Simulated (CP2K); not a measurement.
# A workflow on C3H5ClSi (SMILES C=C=C([SiH3])Cl), part 3 of 3

CP2K 2026.2.

**5. A structure relaxation at GFN2-xTB (held atoms (8, 4), held value 2.5536 angstrom, restraint k 0.5 a.u.) (run 4)**

Contents of molecule.xyz:

```xyz
10

C     -0.820381     3.102947    -0.239346
C     -0.524951     1.842097    -0.276936
C     -0.214421     0.584547    -0.265356
Si     0.465609    -0.357333     1.236994
Cl    -0.425181    -0.363153    -1.732476
H     -0.094601     3.864187    -0.478736
H     -1.805001     3.445867     0.035204
H      0.824410    -2.781980     0.520600
H     -0.512731    -0.258133     2.321314
H      1.723309     0.273097     1.641944
```

Contents of molecule.inp:

```
&GLOBAL
   PROJECT molecule
   RUN_TYPE GEO_OPT
   PRINT_LEVEL LOW
&END GLOBAL
&FORCE_EVAL
   METHOD QS
   &DFT
      CHARGE 0
      MULTIPLICITY 1
      &QS
         METHOD XTB
         EPS_DEFAULT 1.0E-10
         &XTB
            GFN_TYPE TBLITE
            &TBLITE
               METHOD GFN2
            &END TBLITE
            CHECK_ATOMIC_CHARGES F
         &END XTB
      &END QS
      &POISSON
         PERIODIC NONE
         POISSON_SOLVER ANALYTIC
      &END POISSON
      &SCF
         SCF_GUESS ATOMIC
         EPS_SCF 1.0E-07
         MAX_SCF 150
         ADDED_MOS 2
         &DIAGONALIZATION
            ALGORITHM STANDARD
         &END DIAGONALIZATION
         &MIXING
            METHOD DIRECT_P_MIXING
            ALPHA 0.4
         &END MIXING
         &SMEAR ON
            METHOD FERMI_DIRAC
            ELECTRONIC_TEMPERATURE [K] 300
         &END SMEAR
      &END SCF
      &PRINT
         &MOMENTS
            PERIODIC F
            REFERENCE COM
            MAX_MOMENT 1
         &END MOMENTS
         &MULLIKEN OFF
         &END MULLIKEN
         &HIRSHFELD OFF
         &END HIRSHFELD
      &END PRINT
   &END DFT
   &SUBSYS
      &CELL
         ABC [angstrom] 19.5 22.6 20.1
         PERIODIC NONE
      &END CELL
      &TOPOLOGY
         COORD_FILE_NAME molecule.xyz
         COORD_FILE_FORMAT XYZ
         &CENTER_COORDINATES
         &END CENTER_COORDINATES
      &END TOPOLOGY
      &COLVAR
         &DISTANCE
            ATOMS 8 4
         &END DISTANCE
      &END COLVAR
   &END SUBSYS
&END FORCE_EVAL
&MOTION
   &GEO_OPT
      OPTIMIZER LBFGS
      MAX_ITER 100
      MAX_FORCE 0.001
      RMS_FORCE 6.7E-04
   &END GEO_OPT
   &CONSTRAINT
      &COLLECTIVE
         COLVAR 1
         INTERMOLECULAR T
         TARGET [angstrom] 2.5536
         &RESTRAINT
            K 0.5
         &END RESTRAINT
      &END COLLECTIVE
   &END CONSTRAINT
   &PRINT
      &TRAJECTORY
         &EACH
            GEO_OPT 1
         &END EACH
      &END TRAJECTORY
      &FORCES ON
         &EACH
            GEO_OPT 1
         &END EACH
      &END FORCES
      &RESTART OFF
      &END RESTART
      &RESTART_HISTORY OFF
      &END RESTART_HISTORY
   &END PRINT
&END MOTION
```

Launch:

```sh
$ OMP_NUM_THREADS=1 cp2k.psmp molecule.inp > molecule.out
```

Standard output, shortened:

```text
CP2K| version string:                                       CP2K version 2026.2
[...]
 GLOBAL| Method name                                                        CP2K
[...]
 GLOBAL| Run type                                                        GEO_OPT
[...]
                             - Atoms:                                         10
[...]
                             - Spherical basis functions:                     35
[...]
 Number of electrons:                                                         28
[...]
  *** SCF run converged in    30 steps ***
[...]
 ENERGY| Total FORCE_EVAL ( QS ) energy [hartree]            -15.082262819410539
[...]
 OPT| Step number                                                              1
[...]
 OPT| Total energy [hartree]                                      -15.0831775114
[...]
 OPT| Step number                                                             17
[...]
 OPT| Total energy [hartree]                                      -15.0855642356
[...]
 OPT| Step number                                                             18
[...]
  *** SCF run converged in     4 steps ***
[...]
 ENERGY| Total FORCE_EVAL ( QS ) energy [hartree]            -15.085565917092129
[...]
```

Wall time 1.9 s (1 thread of Arm Neoverse N1, shared host); peak memory 0.14 GiB.

The path in brief:

```
step  energy from the first frame kept (eV)
   1                                 0.0000
   2                                -0.0151
   3                                -0.0425
   4                                -0.0509
   5                                -0.0567
   6                                -0.0591
   7                                -0.0610
   8                                -0.0622
   9                                -0.0625
  10                                -0.0630
  11                                -0.0633
  12                                -0.0636
  13                                -0.0639
  14                                -0.0642
  15                                -0.0646
  16                                -0.0647
  17                                -0.0649
  18                                -0.0650
  19                                -0.0650
```

After the run. Bond lengths: C1–C2 1.295 Å, C2–C3 1.298 Å, C3–Si4 1.889 Å, C3–Cl5 1.751 Å, C1–H6 1.078 Å, C1–H7 1.078 Å, Si4–H9 1.456 Å, Si4–H10 1.456 Å. Angles: C1–C2–C3 176.5°, C2–C3–Si4 122.6°, C2–C3–Cl5 120.5°, Si4–C3–Cl5 116.9°, C2–C1–H6 121.7°, C2–C1–H7 121.7°, C3–Si4–H9 112.6°, C3–Si4–H10 112.6°, H6–C1–H7 116.7°, H9–Si4–H10 116.3°.

**6. A geometry optimisation at GFN2-xTB (held atoms (8, 4), held value 2.9184 angstrom, restraint k 0.5 a.u.) (run 5)**

Contents of molecule.xyz:

```xyz
10

C     -0.871638     3.449326    -0.137004
C     -0.576208     2.188476    -0.174594
C     -0.265678     0.930926    -0.163014
Si     0.414352    -0.010954     1.339336
Cl    -0.476438    -0.016774    -1.630134
H     -0.145858     4.210566    -0.376394
H     -1.856258     3.792246     0.137546
H      0.824410    -2.781980     0.520600
H     -0.563988     0.088246     2.423656
H      1.672052     0.619476     1.744286
```

Contents of qs.inp:

```
&GLOBAL
  PROJECT_NAME qs
  RUN_TYPE GEO_OPT
  PRINT_LEVEL LOW
&END GLOBAL

&FORCE_EVAL
  METHOD QS
  &DFT
    &QS
      METHOD XTB
      EPS_DEFAULT 1.0E-10
      &XTB
        GFN_TYPE TBLITE
        &TBLITE
          METHOD GFN2
        &END TBLITE
        CHECK_ATOMIC_CHARGES F
      &END XTB
    &END QS
    &POISSON
      PERIODIC NONE
      POISSON_SOLVER ANALYTIC
    &END POISSON
    &SCF
      SCF_GUESS ATOMIC
      EPS_SCF 1.0E-07
      MAX_SCF 150
      ADDED_MOS 2
      &DIAGONALIZATION
        ALGORITHM STANDARD
      &END DIAGONALIZATION
      &MIXING
        METHOD DIRECT_P_MIXING
        ALPHA 0.4
      &END MIXING
      &SMEAR ON
        METHOD FERMI_DIRAC
        ELECTRONIC_TEMPERATURE [K] 300
      &END SMEAR
    &END SCF
    &PRINT
      &MOMENTS
        PERIODIC F
        REFERENCE COM
        MAX_MOMENT 1
      &END MOMENTS
      &MULLIKEN OFF
      &END MULLIKEN
      &HIRSHFELD OFF
      &END HIRSHFELD
    &END PRINT
  &END DFT
  &SUBSYS
    &CELL
      ABC 19.5 23 20.1
      PERIODIC NONE
    &END CELL
    &TOPOLOGY
      COORD_FILE_NAME molecule.xyz
      COORD_FILE_FORMAT XYZ
      &CENTER_COORDINATES
      &END CENTER_COORDINATES
    &END TOPOLOGY
    &COLVAR
      &DISTANCE
        ATOMS 8 4
      &END DISTANCE
    &END COLVAR
  &END SUBSYS
&END FORCE_EVAL

&MOTION
  &GEO_OPT
    OPTIMIZER LBFGS
    MAX_ITER 100
    MAX_FORCE 0.001
    RMS_FORCE 6.7E-04
  &END GEO_OPT
  &CONSTRAINT
    &COLLECTIVE
      COLVAR 1
      INTERMOLECULAR T
      TARGET [angstrom] 2.9184
      &RESTRAINT
        K 0.5
      &END RESTRAINT
    &END COLLECTIVE
  &END CONSTRAINT
  &PRINT
    &TRAJECTORY
      &EACH
        GEO_OPT 1
      &END EACH
    &END TRAJECTORY
    &FORCES ON
      &EACH
        GEO_OPT 1
      &END EACH
    &END FORCES
    &RESTART OFF
    &END RESTART
    &RESTART_HISTORY OFF
    &END RESTART_HISTORY
  &END PRINT
&END MOTION
```

Launch:

```sh
$ OMP_NUM_THREADS=1 cp2k.psmp qs.inp > qs.out
```

Standard output, shortened:

```text
CP2K| version string:                                       CP2K version 2026.2
[...]
 GLOBAL| Method name                                                        CP2K
[...]
 GLOBAL| Run type                                                        GEO_OPT
[...]
                             - Atoms:                                         10
[...]
                             - Spherical basis functions:                     35
[...]
 Number of electrons:                                                         28
[...]
  *** SCF run converged in    34 steps ***
[...]
 ENERGY| Total FORCE_EVAL ( QS ) energy [hartree]            -15.053448258371860
[...]
 OPT| Step number                                                              1
[...]
 OPT| Total energy [hartree]                                      -15.0539649655
[...]
 OPT| Step number                                                             18
[...]
 OPT| Total energy [hartree]                                      -15.0571067365
[...]
 OPT| Step number                                                             19
[...]
  *** SCF run converged in     1 steps ***
[...]
 ENERGY| Total FORCE_EVAL ( QS ) energy [hartree]            -15.057111124733826
[...]
```

Wall time 2.1 s (1 thread of Arm Neoverse N1, shared host); peak memory 0.14 GiB.

Steps, from the record of the run:

```
step  energy from the first frame kept (eV)
   1                                 0.0000
   2                                -0.0196
   3                                -0.0567
   4                                -0.0625
   5                                -0.0721
   6                                -0.0746
   7                                -0.0771
   8                                -0.0803
   9                                -0.0807
  10                                -0.0817
  11                                -0.0822
  12                                -0.0830
  13                                -0.0834
  14                                -0.0841
  15                                -0.0846
  16                                -0.0851
  17                                -0.0853
  18                                -0.0855
  19                                -0.0856
  20                                -0.0856
```

After the run. Bond lengths: C1–C2 1.295 Å, C2–C3 1.299 Å, C3–Si4 1.887 Å, C3–Cl5 1.754 Å, C1–H6 1.079 Å, C1–H7 1.079 Å, Si4–H9 1.455 Å, Si4–H10 1.455 Å. Angles: C1–C2–C3 176.1°, C2–C3–Si4 122.1°, C2–C3–Cl5 121.2°, Si4–C3–Cl5 116.8°, C2–C1–H6 121.7°, C2–C1–H7 121.7°, C3–Si4–H9 114.0°, C3–Si4–H10 114.0°, H6–C1–H7 116.7°, H9–Si4–H10 117.3°.

**7. A geometry optimisation at GFN2-xTB (held atoms (8, 4), held value 3.648 angstrom, restraint k 0.5 a.u.) (run 6)**

Contents of molecule.xyz:

```xyz
10

C     -0.974152     4.142082     0.067680
C     -0.678722     2.881232     0.030090
C     -0.368192     1.623682     0.041670
Si     0.311838     0.681802     1.544020
Cl    -0.578952     0.675982    -1.425450
H     -0.248372     4.903322    -0.171710
H     -1.958772     4.485002     0.342230
H      0.824410    -2.781980     0.520600
H     -0.666502     0.781002     2.628340
H      1.569538     1.312232     1.948970
```

Contents of molecule.inp:

```
&global
    project molecule
    run_type GEO_OPT
    print_level LOW
&end

! ionic moves
&motion
    &geo_opt
        optimizer LBFGS
        max_iter 100
        max_force 0.001
        rms_force 6.7E-04
    &end
    &constraint
        &collective
            colvar 1
            intermolecular T
            target [angstrom] 3.6480
            &restraint
                k 0.5
            &end
        &end
    &end
    ! extra output
    &print
        &trajectory
            &each
                geo_opt 1
            &end
        &end
        &forces ON
            &each
                geo_opt 1
            &end
        &end
        &restart OFF
        &end
        &restart_history OFF
        &end
    &end
&end

&force_eval
    method Quickstep
    &dft
        charge 0
        multiplicity 1
        ! Quickstep
        &qs
            method XTB
            eps_default 1.0E-10
            &xtb
                gfn_type TBLITE
                &tblite
                    method GFN2
                &end
                check_atomic_charges F
            &end
        &end
        ! no periodic images
        &poisson
            periodic NONE
            poisson_solver ANALYTIC
        &end
        &scf
            scf_guess ATOMIC
            eps_scf 1.0E-07
            max_scf 150
            added_mos 2
            &diagonalization
                algorithm STANDARD
            &end
            &mixing
                method DIRECT_P_MIXING
                alpha 0.4
            &end
            &smear ON
                method FERMI_DIRAC
                electronic_temperature [K] 300
            &end
        &end
        &print
            &moments
                periodic F
                reference COM
                max_moment 1
            &end
            &mulliken OFF
            &end
            &hirshfeld OFF
            &end
        &end
    &end
    &subsys
        ! box in angstrom
        &cell
            abc [angstrom] 19.5 23.7 20.1
            periodic NONE
        &end
        &topology
            coord_file_name molecule.xyz
            coord_file_format XYZ
            &center_coordinates
            &end
        &end
        &colvar
            &distance
                atoms 8 4
            &end
        &end
    &end
&end
```

Launch:

```sh
$ OMP_NUM_THREADS=1 cp2k.psmp -i molecule.inp > molecule.out 2>&1
```

Standard output, shortened:

```text
CP2K| version string:                                       CP2K version 2026.2
[...]
 GLOBAL| Method name                                                        CP2K
[...]
 GLOBAL| Run type                                                        GEO_OPT
[...]
                             - Atoms:                                         10
[...]
                             - Spherical basis functions:                     35
[...]
 Number of electrons:                                                         28
[...]
  *** SCF run converged in    50 steps ***
[...]
 ENERGY| Total FORCE_EVAL ( QS ) energy [hartree]            -15.020822202293619
[...]
 OPT| Step number                                                              1
[...]
 OPT| Total energy [hartree]                                      -15.0213909185
[...]
 OPT| Step number                                                             34
[...]
 OPT| Total energy [hartree]                                      -15.0254074691
[...]
 OPT| Step number                                                             35
[...]
  *** SCF run converged in     4 steps ***
[...]
 ENERGY| Total FORCE_EVAL ( QS ) energy [hartree]            -15.025409860248224
[...]
```

Wall time 3.9 s (1 thread of Arm Neoverse N1, shared host); peak memory 0.14 GiB.

Steps, from the record of the run:

```
step  energy from the first frame kept (eV)
   1                                 0.0000
   3                                -0.0620
   5                                -0.0785
   7                                -0.0872
   9                                -0.0945
  11                                -0.0970
  13                                -0.0995
  15                                -0.1018
  17                                -0.1026
  19                                -0.1034
  21                                -0.1040
  23                                -0.1046
  25                                -0.1053
  27                                -0.1063
  29                                -0.1068
  31                                -0.1082
  33                                -0.1091
  35                                -0.1094
  36                                -0.1094
```

After the run. Bond lengths: C1–C2 1.294 Å, C2–C3 1.300 Å, C3–Si4 1.879 Å, C3–Cl5 1.765 Å, C1–H6 1.078 Å, C1–H7 1.078 Å, Si4–H9 1.451 Å, Si4–H10 1.451 Å. Angles: C1–C2–C3 178.1°, C2–C3–Si4 124.0°, C2–C3–Cl5 120.0°, Si4–C3–Cl5 116.0°, C2–C1–H6 121.6°, C2–C1–H7 121.6°, C3–Si4–H9 116.0°, C3–Si4–H10 116.0°, H6–C1–H7 116.8°, H9–Si4–H10 120.3°.

**8. Results**

The summary covers parts 1 to 3.

| quantity | value |
| --- | --- |
| run 1, GFN2-xTB: total energy at the end | -15.17661 Eh |
| run 1, GFN2-xTB: dipole moment (from atomic charges alone) | 2.75 D |
| run 2, GFN2-xTB: total energy at the end | -15.15572 Eh |
| run 2, GFN2-xTB: dipole moment (from atomic charges alone) | 3.17 D |
| run 3, GFN2-xTB: total energy at the end | -15.12081 Eh |
| run 3, GFN2-xTB: dipole moment (from atomic charges alone) | 3.88 D |
| run 4, GFN2-xTB: total energy at the end | -15.08557 Eh |
| run 4, GFN2-xTB: dipole moment (from atomic charges alone) | 4.80 D |
| run 5, GFN2-xTB: total energy at the end | -15.05711 Eh |
| run 5, GFN2-xTB: dipole moment (from atomic charges alone) | 5.78 D |
| run 6, GFN2-xTB: total energy at the end | -15.02541 Eh |
| run 6, GFN2-xTB: dipole moment (from atomic charges alone) | 7.57 D |

One bond (run 6, GFN2-xTB) is far stretched, which a spin-restricted single reference describes badly. One bond (run 5, GFN2-xTB) is far stretched, which a spin-restricted single reference describes badly. One bond (run 4, GFN2-xTB) is far stretched, which a spin-restricted single reference describes badly. One bond (run 3, GFN2-xTB) is far stretched, which a spin-restricted single reference describes badly. The dipole (run 1, GFN2-xTB) comes from point charges on the atoms alone, without atomic dipoles, so it is partial. The dipole (run 2, GFN2-xTB) comes from point charges on the atoms alone, without atomic dipoles, so it is partial.
